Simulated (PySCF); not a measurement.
# C5H5CeCl2 (Ce(Cp)(Cl)2): the cost of one run

The runs use PySCF 2.14.0; PBE0, Ce lcecp-1-SVP with ECP47, C def2-SVP, H def2-SVP, Cl def2-SVP; scalar-relativistic core potentials, no spin–orbit coupling.

1 further run of the same task is left out (for a known fault of the program). Runs told in other sessions of the task aren't counted.

### 1 The starting structure

13 atoms, charge 0, spin multiplicity 1.

Bond lengths: Ce1–C2 2.668 Å, Ce1–C3 2.667 Å, Ce1–C4 2.668 Å, Ce1–C5 2.668 Å, Ce1–C6 2.668 Å, Ce1–Cl12 2.704 Å, Ce1–Cl13 2.704 Å, C2–C3 1.422 Å, C2–C6 1.422 Å, C2–H7 1.091 Å, C3–C4 1.422 Å, C3–H8 1.091 Å, C4–C5 1.422 Å, C4–H9 1.091 Å, C5–C6 1.422 Å, C5–H10 1.091 Å, C6–H11 1.091 Å. Angles: C2–Ce1–C3 30.9°, C2–Ce1–C4 51.1°, C2–Ce1–C5 51.1°, C2–Ce1–C6 30.9°, C2–Ce1–Cl12 105.5°, C2–Ce1–Cl13 157.0°, C3–Ce1–C4 30.9°, C3–Ce1–C5 51.1°, C3–Ce1–C6 51.1°, C3–Ce1–Cl12 125.2°, C3–Ce1–Cl13 127.7°, C4–Ce1–C5 30.9°, C4–Ce1–C6 51.1°, C4–Ce1–Cl12 155.4°, C4–Ce1–Cl13 106.1°, C5–Ce1–C6 30.9°, C5–Ce1–Cl12 143.8°, C5–Ce1–Cl13 112.4° and more.

Geometry (Å):

```mol
C5H5CeCl2
  3D, bonds by distance, orders not assigned

 13 17  0  0  0  0  0  0  0  0999 V2000
    0.0000    0.0000    0.0000 Ce  0  0
    1.1688    0.3132    2.3773 C   0  0
    0.0633    1.2083    2.3773 C   0  0
   -1.1296    0.4336    2.3773 C   0  0
   -0.7615   -0.9403    2.3773 C   0  0
    0.6590   -1.0148    2.3773 C   0  0
    2.2216    0.5953    2.4273 H   0  0
    0.1204    2.2968    2.4273 H   0  0
   -2.1472    0.8242    2.4273 H   0  0
   -1.4474   -1.7874    2.4273 H   0  0
    1.2527   -1.9289    2.4273 H   0  0
    2.0164    0.0000   -1.8016 Cl  0  0
   -2.0164    0.0000   -1.8016 Cl  0  0
  1  2  8  0
  1  3  8  0
  1  4  8  0
  1  5  8  0
  1  6  8  0
  1 12  8  0
  1 13  8  0
  2  3  8  0
  2  6  8  0
  2  7  8  0
  3  4  8  0
  3  8  8  0
  4  5  8  0
  4  9  8  0
  5  6  8  0
  5 10  8  0
  6 11  8  0
M  END
```

Formal oxidation states: Ce +3. Ligands: Cp is cyclopentadienyl. Each metal's 1 4f electrons lie in its core potential, so multiplicities, spins and levels count the valence alone.

### 2 SCF at the start, singlet

Contents of run.py (the lines that set the calculation):

```python
mol = gto.M(atom='''
Ce     0.00000     0.00000     0.00000
C      1.16880     0.31320     2.37730
C      0.06330     1.20830     2.37730
C     -1.12960     0.43360     2.37730
C     -0.76150    -0.94030     2.37730
C      0.65900    -1.01480     2.37730
H      2.22160     0.59530     2.42730
H      0.12040     2.29680     2.42730
H     -2.14720     0.82420     2.42730
H     -1.44740    -1.78740     2.42730
H      1.25270    -1.92890     2.42730
Cl     2.01640     0.00000    -1.80160
Cl    -2.01640     0.00000    -1.80160''',
    basis={'Ce': 'lcecp-1-SVP', 'C': 'def2-SVP', 'H': 'def2-SVP', 'Cl': 'def2-SVP'},
    ecp={'Ce': 'lcecp-1-SVP'},
    charge=0, spin=0)
mf = dft.RKS(mol, xc='PBE0')
mf.grids.atom_grid = (50, 194)  # f atoms: unpruned, at least (60, 302)
mf = mf.density_fit()  # fitting sets: Ce AutoAux, C def2-universal-JKFIT, H def2-universal-JKFIT, Cl def2-universal-JKFIT
mf.conv_tol = 1e-08; mf.max_cycle = 55
mf.kernel(dm0)  # dm0: free metal ions and neutral atoms
```

Command:

```bash
> OMP_NUM_THREADS=4 python run.py
```

What time and memory should one allow on 4 threads of Intel Xeon at 2.50GHz (Skylake/Cascade Lake), shared host?

About 13 s, with a peak of 0.93 GiB.
